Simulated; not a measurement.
# In2Cl: structure types compared, part 2 of 4

2 trial structures of In2Cl are relaxed, then compared.

DFT PBE, scalar-relativistic, plane waves, PAW.

### Step 4. The relaxation (candidate A)

File input.yaml:

```yaml
crystal:
  lattice:
    - [0.0, 4.4572666242, 4.4572666242]
    - [4.4572666242, 0.0, 4.4572666242]
    - [4.4572666242, 4.4572666242, 0.0]
  atoms:
    - { symbol: In, position: [0.125, 0.125, 0.125] }
    - { symbol: In, position: [0.625, 0.125, 0.125] }
    - { symbol: In, position: [0.125, 0.125, 0.625] }
    - { symbol: In, position: [0.125, 0.625, 0.125] }
    - { symbol: Cl, position: [0.5, 0.5, 0.5] }
    - { symbol: Cl, position: [0.75, 0.75, 0.75] }
basis:
  ecutwfc: 420
kpoints:
  mp_grid: { grid: [8, 8, 8] }
hamiltonian:
  xc: pbe
scf:
  occupations: { method: gaussian, width: 0.1 }
output:
  forces: true
  stress: true
  eigenvalues: true
relax:
  adjacent_minimum: "off"
  f_tol: 0.01
  max_steps: 80
  cell: { stress_tol: 0.05 }
```

Command:

```sh
$ dft run input.yaml --threads 1 --pin off --max-ram 2560MiB --backend cpu --events-out ev --progress --plain --runs-dir out
```

Log:

```text
Warning: RAYON_NUM_THREADS=1 ignored (pool sized by the plan → 1); use --threads N
Engine: dft, aarch64-unknown-linux-gnu
Pseudopotentials: kind: paw
Pseudopotential: In, paw, valence charge 13, recommended cutoff 420 eV (normal), In.paw
Pseudopotential: Cl, paw, valence charge 7, recommended cutoff 420 eV (normal), Cl.paw
Functional definition: PBE
  parameter kappa = 0.804
  parameter beta = 0.06672455060314922
  exchange = pbe_x(kappa = kappa, mu = beta*pi^2/3)
  correlation = pbe_c(beta = beta)
Crystal: 6 atoms, lattice volume = 177.107 Å³
Basis set: ecut = 420 eV, 3479 PW (Γ), exchange–correlation on 90×90×90 points (8 copies of the dense FFT grid, shifted against one another)
Bands: 40, of which v1, the nominal top of the filled ones, is band 33 counted from 1 (32 counted from 0)
Symmetry: 48 space group operations
Space group: Fd-3m (ITA 227), of the structure as read, at distance tolerance 5.6e-5 Å
k-points: 29 of 512
Non-local potential: In, projectors of the file, l = 0: 2, l = 1: 2, l = 2: 2, l = 3: 2
Non-local potential: Cl, projectors of the file, l = 0: 2, l = 1: 2, l = 2: 2
PAW form: soft (Blöchl's): semilocal exchange-correlation on the pseudo side does not see the compensation charge
PAW one-centre angular grid: In, 590 points (default); XC on 64 Gauss nodes
PAW one-centre angular grid: Cl, 110 points (default); XC on 64 Gauss nodes
Initial density: superposition of atomic densities (neutral atoms: chi_scale 0, normalization atom), corrected by the library's trained network
Initial wavefunctions: pseudopotential atomic-orbital guess
Functional: x = pbe(κ = 0.804, μ = 0.2195149727645171), c = pbe(β = 0.06672455060314922)
SCF iter   1: F=—  HF=-24551.932808 eV  |F-HF|=—  |Δ(HF+E_count)|=         —  Δρ=2.33e-3  dr2=2.59e-2  ethr=1.77e-3  ⟨swp⟩=7.1  Hψ=4587  notcnv=0
preconditioner: auto → Kerker (q_TF=auto, 2.314 Å⁻¹)  [metal: Δε(μ)=0.039 eV  Ē_g=13.388 eV  σ=0.100 eV  W_gap=0.21  n_scr=26 (ndim 8)  ℏωp=22.7 eV  f_vac=0.000  D(μ)=3.05/eV (n_scr^D=14)]
SCF iter   2: F=—  HF=-24551.926535 eV  |F-HF|=—  |Δ(HF+E_count)|=   6.27e-3  Δρ=1.21e-3  dr2=9.41e-3  ethr=3.92e-5  ⟨swp⟩=1.9  Hψ=2152  notcnv=0
SCF iter   3: F=—  HF=-24551.924211 eV  |F-HF|=—  |Δ(HF+E_count)|=   2.32e-3  Δρ=5.69e-4  dr2=1.78e-3  ethr=1.43e-5  ⟨swp⟩=2.0  Hψ=1357  notcnv=0
SCF iter   4: F=—  HF=-24551.923625 eV  |F-HF|=—  |Δ(HF+E_count)|=   5.86e-4  Δρ=1.66e-4  dr2=1.77e-4  ethr=2.69e-6  ⟨swp⟩=2.0  Hψ=1462  notcnv=0
SCF iter   5: F=—  HF=-24551.923597 eV  |F-HF|=—  |Δ(HF+E_count)|=   2.87e-5  Δρ=8.84e-5  dr2=2.62e-5  ethr=2.68e-7  ⟨swp⟩=2.0  Hψ=1420  notcnv=0
SCF iter   6: F=—  HF=-24551.923666 eV  |F-HF|=—  |Δ(HF+E_count)|=   6.89e-5  Δρ=1.43e-5  dr2=4.30e-7  ethr=3.97e-8  ⟨swp⟩=2.0  Hψ=1495  notcnv=0
SCF iter   7: F=-24551.923666 eV  HF=-24551.923666 eV  |F-HF|=3.26e-8  |Δ(HF+E_count)|=   6.47e-7  Δρ=3.64e-6  dr2=3.08e-8  ethr=1.52e-10  ⟨swp⟩=9.3  Hψ=5137  notcnv=0
SCF 1 converged in 7 iterations: F = -24551.923666 eV  dr2 = 3.08e-8
relax step   1: F+E_penalty+E_count = -24551.92366633 eV  Δ(F+E_penalty+E_count) = +0.000e0 eV  max|allowed force component| = 9.637e-19 eV/Å  Δτ_max = 0.0000 Å  P = +0.345 GPa  Ω = 177.107 Å³  (7 SCF iters, dr2 threshold 1.00e-7 eV, accepted)
Crystal: 6 atoms, lattice volume = 178.686 Å³
Initial density: handed on by an earlier stage of this run
Initial wavefunctions: those handed on with the density
iter 1 solved again at ethr=2.77e-6 eV; its pass at ethr=3.10e-3 eV (dr2=1.83e-3 eV) is discarded
SCF iter   1: F=—  HF=-24551.926065 eV  |F-HF|=—  |Δ(HF+E_count)|=         —  Δρ=4.69e-4  dr2=1.53e-3  ethr=2.77e-6  ⟨swp⟩=2.0  Hψ=5855  notcnv=0
preconditioner: auto → Kerker (q_TF=auto, 2.311 Å⁻¹)  [metal: Δε(μ)=0.044 eV  Ē_g=13.356 eV  σ=0.100 eV  W_gap=0.24  n_scr=26 (ndim 8)  ℏωp=22.6 eV  f_vac=0.000  D(μ)=3.10/eV (n_scr^D=14)]
SCF iter   2: F=—  HF=-24551.925794 eV  |F-HF|=—  |Δ(HF+E_count)|=   2.71e-4  Δρ=2.31e-4  dr2=5.07e-4  ethr=2.32e-6  ⟨swp⟩=1.1  Hψ=1163  notcnv=0
SCF iter   3: F=—  HF=-24551.925664 eV  |F-HF|=—  |Δ(HF+E_count)|=   1.30e-4  Δρ=1.02e-4  dr2=9.28e-5  ethr=7.68e-7  ⟨swp⟩=1.7  Hψ=1202  notcnv=0
SCF iter   4: F=—  HF=-24551.925702 eV  |F-HF|=—  |Δ(HF+E_count)|=   3.85e-5  Δρ=3.55e-5  dr2=2.96e-6  ethr=1.41e-7  ⟨swp⟩=2.0  Hψ=1481  notcnv=0
SCF iter   5: F=-24551.925704 eV  HF=-24551.925704 eV  |F-HF|=1.11e-7  |Δ(HF+E_count)|=   1.70e-6  Δρ=7.84e-6  dr2=1.33e-7  ethr=4.50e-10  ⟨swp⟩=4.4  Hψ=5237  notcnv=0
SCF 2 converged in 5 iterations: F = -24551.925704 eV  dr2 = 1.33e-7
relax step   2: F+E_penalty+E_count = -24551.92570393 eV  Δ(F+E_penalty+E_count) = -2.038e-3 eV  max|allowed force component| = 3.778e-17 eV/Å  Δτ_max = 0.0000 Å  P = +0.124 GPa  Ω = 178.686 Å³  energy of the carried Pulay correction = -2.647e-4 eV  (5 SCF iters, dr2 threshold 2.97e-7 eV, accepted)
Crystal: 6 atoms, lattice volume = 179.590 Å³
iter 1 solved again at ethr=9.75e-7 eV; its pass at ethr=3.10e-3 eV (dr2=6.43e-4 eV) is discarded
SCF iter   1: F=—  HF=-24551.925989 eV  |F-HF|=—  |Δ(HF+E_count)|=         —  Δρ=2.69e-4  dr2=5.03e-4  ethr=9.75e-7  ⟨swp⟩=2.0  Hψ=5701  notcnv=0
preconditioner: auto → Kerker (q_TF=auto, 2.309 Å⁻¹)  [metal: Δε(μ)=0.041 eV  Ē_g=13.342 eV  σ=0.100 eV  W_gap=0.23  n_scr=26 (ndim 8)  ℏωp=22.5 eV  f_vac=0.000  D(μ)=3.11/eV (n_scr^D=14)]
SCF iter   2: F=—  HF=-24551.925897 eV  |F-HF|=—  |Δ(HF+E_count)|=   9.18e-5  Δρ=1.29e-4  dr2=1.61e-4  ethr=7.62e-7  ⟨swp⟩=1.1  Hψ=1164  notcnv=0
SCF iter   3: F=—  HF=-24551.925859 eV  |F-HF|=—  |Δ(HF+E_count)|=   3.83e-5  Δρ=5.87e-5  dr2=3.36e-5  ethr=2.44e-7  ⟨swp⟩=1.7  Hψ=1186  notcnv=0
SCF iter   4: F=—  HF=-24551.925913 eV  |F-HF|=—  |Δ(HF+E_count)|=   5.44e-5  Δρ=2.37e-5  dr2=1.47e-6  ethr=5.09e-8  ⟨swp⟩=2.0  Hψ=1481  notcnv=0
SCF iter   5: F=—  HF=-24551.925914 eV  |F-HF|=—  |Δ(HF+E_count)|=   4.03e-7  Δρ=5.85e-6  dr2=6.32e-8  ethr=2.23e-9  ⟨swp⟩=2.0  Hψ=1541  notcnv=0
SCF iter   6: F=-24551.925914 eV  HF=-24551.925914 eV  |F-HF|=3.16e-9  |Δ(HF+E_count)|=   3.77e-8  Δρ=1.11e-6  dr2=2.30e-9  ethr=5.86e-11  ⟨swp⟩=5.6  Hψ=4244  notcnv=0
SCF 3 converged in 6 iterations: F = -24551.925914 eV  dr2 = 2.30e-9
relax step   3: F+E_penalty+E_count = -24551.92591360 eV  Δ(F+E_penalty+E_count) = -2.097e-4 eV  max|allowed force component| = 3.219e-17 eV/Å  Δτ_max = 0.0000 Å  P = +0.004 GPa  Ω = 179.590 Å³  energy of the carried Pulay correction = -4.144e-4 eV  (6 SCF iters, dr2 threshold 3.87e-8 eV, accepted)
Initial wavefunctions: pseudopotential atomic-orbital guess (no wavefunctions were taken with the density)
iter 1 solved again at ethr=2.54e-7 eV; its pass at ethr=3.10e-3 eV (dr2=1.68e-4 eV) is discarded
SCF iter   1: F=—  HF=-24551.926252 eV  |F-HF|=—  |Δ(HF+E_count)|=         —  Δρ=2.21e-5  dr2=1.61e-7  ethr=2.54e-7  ⟨swp⟩=2.6  Hψ=7338  notcnv=0
preconditioner: auto → Kerker (q_TF=auto, 2.309 Å⁻¹)  [metal: Δε(μ)=0.041 eV  Ē_g=13.342 eV  σ=0.100 eV  W_gap=0.22  n_scr=26 (ndim 8)  ℏωp=22.5 eV  f_vac=0.000  D(μ)=3.11/eV (n_scr^D=14)]
SCF iter   2: F=—  HF=-24551.926322 eV  |F-HF|=—  |Δ(HF+E_count)|=   7.00e-5  Δρ=1.01e-5  dr2=3.12e-8  ethr=2.44e-10  ⟨swp⟩=2.7  Hψ=2506  notcnv=0
SCF iter   3: F=—  HF=-24551.926322 eV  |F-HF|=—  |Δ(HF+E_count)|=   3.12e-7  Δρ=2.95e-6  dr2=4.46e-9  ethr=4.72e-11  ⟨swp⟩=3.0  Hψ=2102  notcnv=0
SCF iter   4: F=—  HF=-24551.926322 eV  |F-HF|=—  |Δ(HF+E_count)|=   2.02e-8  Δρ=2.44e-7  dr2=1.31e-10  ethr=6.76e-12  ⟨swp⟩=2.1  Hψ=1598  notcnv=0
SCF iter   5: F=-24551.926322 eV  HF=-24551.926322 eV  |F-HF|=7.28e-12  |Δ(HF+E_count)|=  2.47e-10  Δρ=8.76e-8  dr2=1.62e-11  ethr=1.00e-12  ⟨swp⟩=5.7  Hψ=4196  notcnv=0
SCF 4 converged in 5 iterations: F = -24551.926322 eV  dr2 = 1.62e-11
relax step   4: F+E_penalty+E_count = -24551.92632220 eV  Δ(F+E_penalty+E_count) = -4.086e-4 eV  max|allowed force component| = 3.219e-17 eV/Å  Δτ_max = 0.0000 Å  P = +0.003 GPa  Ω = 179.590 Å³  stress off target by 3.43e-3 GPa  SCF on the basis re-selected at this cell (its energy is not comparable with the rows above)  (5 SCF iters)
basis re-selected at this cell: Δ(F+E_penalty+E_count) = -4.086e-4 eV, ΔP = -0.000 GPa vs the last step (what re-selecting the basis moved, of the pressure what is left beyond the Pulay correction that the steps carried, after the strain that the cell walked since its last selection, with what the two solves' SCF thresholds leave and, on support functions, any second-order correction that the steps lacked; it is no measure of the basis error at this ecutwfc). This SCF's stress stands 3.43e-3 GPa from its target on what of the cell is left free (relax.cell.stress_tol is 5.00e-2 GPa) and its largest allowed force component is 3.22e-17 eV/Å (relax.f_tol is 1.00e-2 eV/Å): within both
SCF converged after 5 iterations
Free energy (F): -24551.926322 eV
Harris-Foulkes:  -24551.926322 eV  (|F-HF|=7.28e-12)
Internal energy: -24551.910779 eV  (E = F + TS)
E sigma→0 (E₀):  -24551.918550 eV
Entropy (-TS):   -0.015544 eV (-2.591 meV/atom)
Fermi energy:    6.284926 eV
--- Per-component energies (eV) ---
  E_band       = -305.743849
  E_kinetic    = 1278.624353
  E_local      = -5739.258912  (includes V_loc(G=0)·N_el)
  E_nonlocal   = 1520.587678
  E_hartree    = 2227.453949
  E_xc         = -1076.363190
  E_vxc        = -640.541362  (∫ρ·V_xc dr)
  E_paw        = -17921.202616  (= ΣΔE_a)
  E_vpaw       = -1180.063736  (= ΣTr[D̂ρ^β])
  E_aug_tail   = 0.000285  (compensation charges beyond the density's cutoff)
  E_ewald      = -4841.752326
  E_smearing   = -0.015544  (= −TS)
  E_closure    = -0.000000  (closes the sum)
  Σ components = -24551.926322   (vs F -24551.926322, Δ=0.00e0)
--- Forces (eV/Å), atoms counted from 1 ---
  atom   1  In     0.00000000     0.00000000     0.00000000
  atom   2  In     0.00000000     0.00000000     0.00000000
  atom   3  In     0.00000000    -0.00000000    -0.00000000
  atom   4  In     0.00000000    -0.00000000     0.00000000
  atom   5  Cl     0.00000000     0.00000000     0.00000000
  atom   6  Cl    -0.00000000    -0.00000000    -0.00000000
  max |Σ_I F_I| component: 2.31e-18 eV/Å
--- Stress (GPa, compression-positive) ---
        0.003427       0.000000       0.000000
        0.000000       0.003427      -0.000000
        0.000000       0.000000       0.003427
  P = ⅓ Tr σ = 0.0034 GPa (0.034 kbar)
--- Band table (eV; the first three rows and the last of 29) ---
  k-point 0: bands = ["-8.8735", "-8.7263", "-8.7263", "-8.7261", "-8.7261", "-8.7261", "-8.5526", "-8.5526", "-8.5526", "-8.4076", "-8.4076", "-8.4076", "-8.3829", "-8.3829", "-8.2875", "-8.2875", "-8.2875", "-8.1808", "-8.1808", "-8.1808", "-8.1613", "-7.8876", "-1.4527", "3.1125", "3.1316", "3.1316", "3.1316", "3.2800", "3.2800", "3.2800", "3.8509", "3.8509", "3.8509", "6.6986", "6.6986", "6.6986", "7.0364", "7.0364", "11.9235", "13.8802"]
  k-point 1: bands = ["-8.8586", "-8.7244", "-8.7244", "-8.7222", "-8.7080", "-8.7080", "-8.5561", "-8.5480", "-8.5480", "-8.4114", "-8.4114", "-8.4076", "-8.3859", "-8.3859", "-8.3061", "-8.2890", "-8.2890", "-8.1994", "-8.1994", "-8.1808", "-8.1522", "-7.8895", "-1.4220", "2.2487", "2.9559", "2.9559", "3.0868", "3.4579", "3.4579", "3.6598", "3.7863", "3.7863", "4.5652", "6.6311", "6.7518", "6.7518", "7.2598", "7.2598", "12.1897", "13.1295"]
  k-point 2: bands = ["-8.8225", "-8.7201", "-8.7201", "-8.7060", "-8.6565", "-8.6565", "-8.5646", "-8.5342", "-8.5342", "-8.4252", "-8.4252", "-8.4078", "-8.3914", "-8.3914", "-8.3585", "-8.2986", "-8.2986", "-8.2454", "-8.2454", "-8.1808", "-8.1267", "-7.8966", "-1.3346", "1.3993", "2.8139", "2.8139", "3.0967", "3.3482", "3.3482", "3.9254", "3.9254", "3.9939", "5.1531", "6.8728", "6.8728", "7.0073", "7.8498", "7.8498", "11.8845", "11.8845"]
  k-point 28: bands = ["-8.6791", "-8.6791", "-8.6485", "-8.6485", "-8.5562", "-8.5562", "-8.5366", "-8.5366", "-8.4832", "-8.4832", "-8.4563", "-8.4563", "-8.4466", "-8.4466", "-8.4038", "-8.4038", "-8.3086", "-8.3086", "-8.3025", "-8.3025", "-7.9834", "-7.9834", "-0.4672", "-0.4672", "2.1172", "2.1172", "3.2475", "3.2475", "4.1227", "4.1227", "4.3291", "4.3291", "6.9619", "6.9619", "7.3826", "7.3826", "9.5991", "9.5991", "9.7738", "9.7738"]
--- Relaxed structure (3 steps of the walk, 3 accepted, 1 SCFs on fresh bases) ---
  F+E_penalty+E_count = -24551.92632220 eV   max|allowed force component| = 3.219e-17 eV/Å   (the final SCF, on the basis selected at the relaxed cell)
  cell:  # Å, volume = 179.5897 Å³
    - [1.0875434682711523e-33, 4.4779970454439235, 4.4779970454439235]
    - [4.4779970454439235, 7.64305804934338e-35, 4.4779970454439235]
    - [4.4779970454439235, 4.4779970454439235, 5.015756844881597e-34]
  atoms:
    - { symbol: In, position: [0.125, 0.125, 0.125] }
    - { symbol: In, position: [0.625, 0.125, 0.125] }
    - { symbol: In, position: [0.125, 0.125, 0.625] }
    - { symbol: In, position: [0.125, 0.625, 0.125] }
    - { symbol: Cl, position: [0.5, 0.5, 0.5] }
    - { symbol: Cl, position: [0.7500000000000001, 0.7500000000000001, 0.7500000000000001] }
```

It took 47 s on 1 thread of Arm Neoverse V2, shared host; peak memory 0.5 GiB.

Step by step:

```
step  energy from step 1 (eV/cell)  largest force component (eV/Å)  pressure (GPa)  volume (Å³)
   1                        0.0000                          0.0000            0.34       177.11
   2                       -0.0020                          0.0000            0.12       178.69
   3                       -0.0022                          0.0000            0.00       179.59
   4                       -0.0027                          0.0000            0.00       179.59
```

Step 1 is the start. Step 4 repeats the geometry before it on a plane-wave basis chosen anew for that cell, so its energy need not be comparable with the rows above.

Lengths and angles in the start's conventional setting:

|  | before | after | change |
| --- | --- | --- | --- |
| a (Å) | 8.915 | 8.956 | +0.5 % |
| b (Å) | 8.915 | 8.956 | +0.5 % |
| c (Å) | 8.915 | 8.956 | +0.5 % |
| volume (Å³/atom) | 29.52 | 29.93 | +1.4 % |
| shortest distance (Å) | 3.152 | 3.166 | +0.5 % |
| space group (0.01 Å) | Fd-3m | Fd-3m | same |

The run keeps the 48 symmetry operations of the start, so it could not have lowered the symmetry.

### Step 5. Changed: scf.algorithm direct_min

File input.yaml:

```yaml
crystal:
  lattice:
    - [0.0, 4.4779970454, 4.4779970454]
    - [4.4779970454, 0.0, 4.4779970454]
    - [4.4779970454, 4.4779970454, 0.0]
  atoms:
    - { symbol: In, position: [0.125, 0.125, 0.125] }
    - { symbol: In, position: [0.625, 0.125, 0.125] }
    - { symbol: In, position: [0.125, 0.125, 0.625] }
    - { symbol: In, position: [0.125, 0.625, 0.125] }
    - { symbol: Cl, position: [0.5, 0.5, 0.5] }
    - { symbol: Cl, position: [0.75, 0.75, 0.75] }
basis:
  ecutwfc: 420
kpoints:
  mp_grid: { grid: [8, 8, 8] }
hamiltonian:
  xc: pbe
scf:
  occupations: { method: gaussian, width: 0.1 }
  algorithm: direct_min
output:
  forces: true
  eigenvalues: true
  stress: true
```

Command:

```sh
$ dft run input.yaml --threads 1 --pin off --max-ram 2560MiB --backend cpu --events-out ev --progress --plain --runs-dir out
```

Log, shortened:

```text
Warning: RAYON_NUM_THREADS=1 ignored (pool sized by the plan → 1); use --threads N
[...]
[... 4 set-up lines as earlier in the session ...]
[...]
Crystal: 6 atoms, lattice volume = 179.590 Å³
[...]
  atom   3  In     0.00000000     0.00000000    -0.00000000
  atom   4  In     0.00000000    -0.00000000     0.00000000
  atom   5  Cl    -0.00000000     0.00000000     0.00000000
  atom   6  Cl    -0.00000000    -0.00000000    -0.00000000
[...]
--- Stress (GPa, compression-positive) ---
        0.003446       0.000000       0.000000
        0.000000       0.003446       0.000000
        0.000000       0.000000       0.003446
  P = ⅓ Tr σ = 0.0034 GPa (0.034 kbar)
--- Band table (eV; the first three rows and the last of 29) ---
[...]
```

Wall time 49 s (1 thread of Arm Neoverse V2, shared host); peak memory 0.7 GiB.

| run | ending | energy change | pressure (GPa) | gap (eV) | force (eV/Å) | cycles | time |
| --- | --- | --- | --- | --- | --- | --- | --- |
| step 4 | converged | 0 | 0.0 | 0.00 | 0.00 | - | 47 s |
| variant | converged | 0.0 meV/atom | 0.0 | 0.00 | 0.00 | 6 | 49 s |

With the changed solver the energy agrees within 0.5 meV/atom.

### Step 6. Candidate B: anti-cadmium chloride type (R-3m, No. 166)

It takes space group R-3m (No. 166, trigonal). Conventional cell: a = 3.889 Å, b = 3.889 Å, c = 17.617 Å, α = 90.00°, β = 90.00°, γ = 120.00°. Around In (site symmetry 3m) lie 3 Cl at 2.68 Å. Cl (site symmetry -3m) has 6 In at 2.68 Å as nearest neighbours.

```
CELL_PARAMETERS angstrom
1.94431 1.12255 5.87232
-1.94431 1.12255 5.87232
0.00000 -2.24510 5.87232
ATOMIC_POSITIONS crystal
In 0.75000 0.75000 0.75000
In 0.25000 0.25000 0.25000
Cl 0.00000 0.00000 0.00000
```

### Step 7. Quick check of gap, pressure and forces (candidate B)

File input.yaml:

```yaml
crystal:
  lattice:
    - [1.9443129481, 1.122549604, 5.8723224834]
    - [-1.9443129481, 1.122549604, 5.8723224834]
    - [0.0, -2.2450992079, 5.8723224834]
  atoms:
    - { symbol: In, position: [0.75, 0.75, 0.75] }
    - { symbol: In, position: [0.25, 0.25, 0.25] }
    - { symbol: Cl, position: [0.0, 0.0, 0.0] }
basis:
  ecutwfc: 420
kpoints:
  mp_grid: { grid: [6, 6, 6] }
hamiltonian:
  xc: pbe
scf:
  occupations: { method: gaussian, width: 0.1 }
  lower_state_search: "off"
output:
  forces: true
  stress: true
  eigenvalues: true
```

Command:

```sh
$ dft run input.yaml --threads 1 --pin off --max-ram 2560MiB --backend cpu --events-out ev --progress --plain --runs-dir out
```

Log, shortened:

```text
[...]
SCF converged after 7 iterations
Free energy (F): -12274.620464 eV
[...]
E sigma→0 (E₀):  -12274.616295 eV
Entropy (-TS):   -0.008339 eV (-2.780 meV/atom)
Fermi energy:    9.275221 eV
[...]
--- Forces (eV/Å), atoms counted from 1 ---
  atom   1  In     0.00000000     0.00000000     2.75977422
  atom   2  In    -0.00000000    -0.00000000    -2.75977422
  atom   3  Cl     0.00000000     0.00000000     0.00000000
[...]
--- Stress (GPa, compression-positive) ---
       14.144868      -0.000000       0.000000
       -0.000000      14.144868      -0.000000
        0.000000      -0.000000      13.327578
  P = ⅓ Tr σ = 13.8724 GPa (138.724 kbar)
--- Band table (eV; the first three rows and the last of 32) ---
  k-point 0: bands = ["-9.4898", "-5.9024", "-5.9024", "-5.8444", "-5.8362", "-5.8362", "-5.7929", "-5.7826", "-5.7826", "-5.6894", "-5.6894", "1.0891", "2.7230", "3.3026", "3.3026", "8.0086", "8.5159", "12.0515", "12.0515", "15.7471", "15.8986"]
[...]
```

Wall time 2.7 s (1 thread of Arm Neoverse V2, shared host); peak memory 0.34 GiB.

The probe gives pressure 13.9 GPa, largest force 2.76 eV/Å, gap on this mesh none (metal). With stress or forces this large, a rough relaxation on a coarse mesh goes ahead of the careful one.

(Part 2 of 4 ends here.)
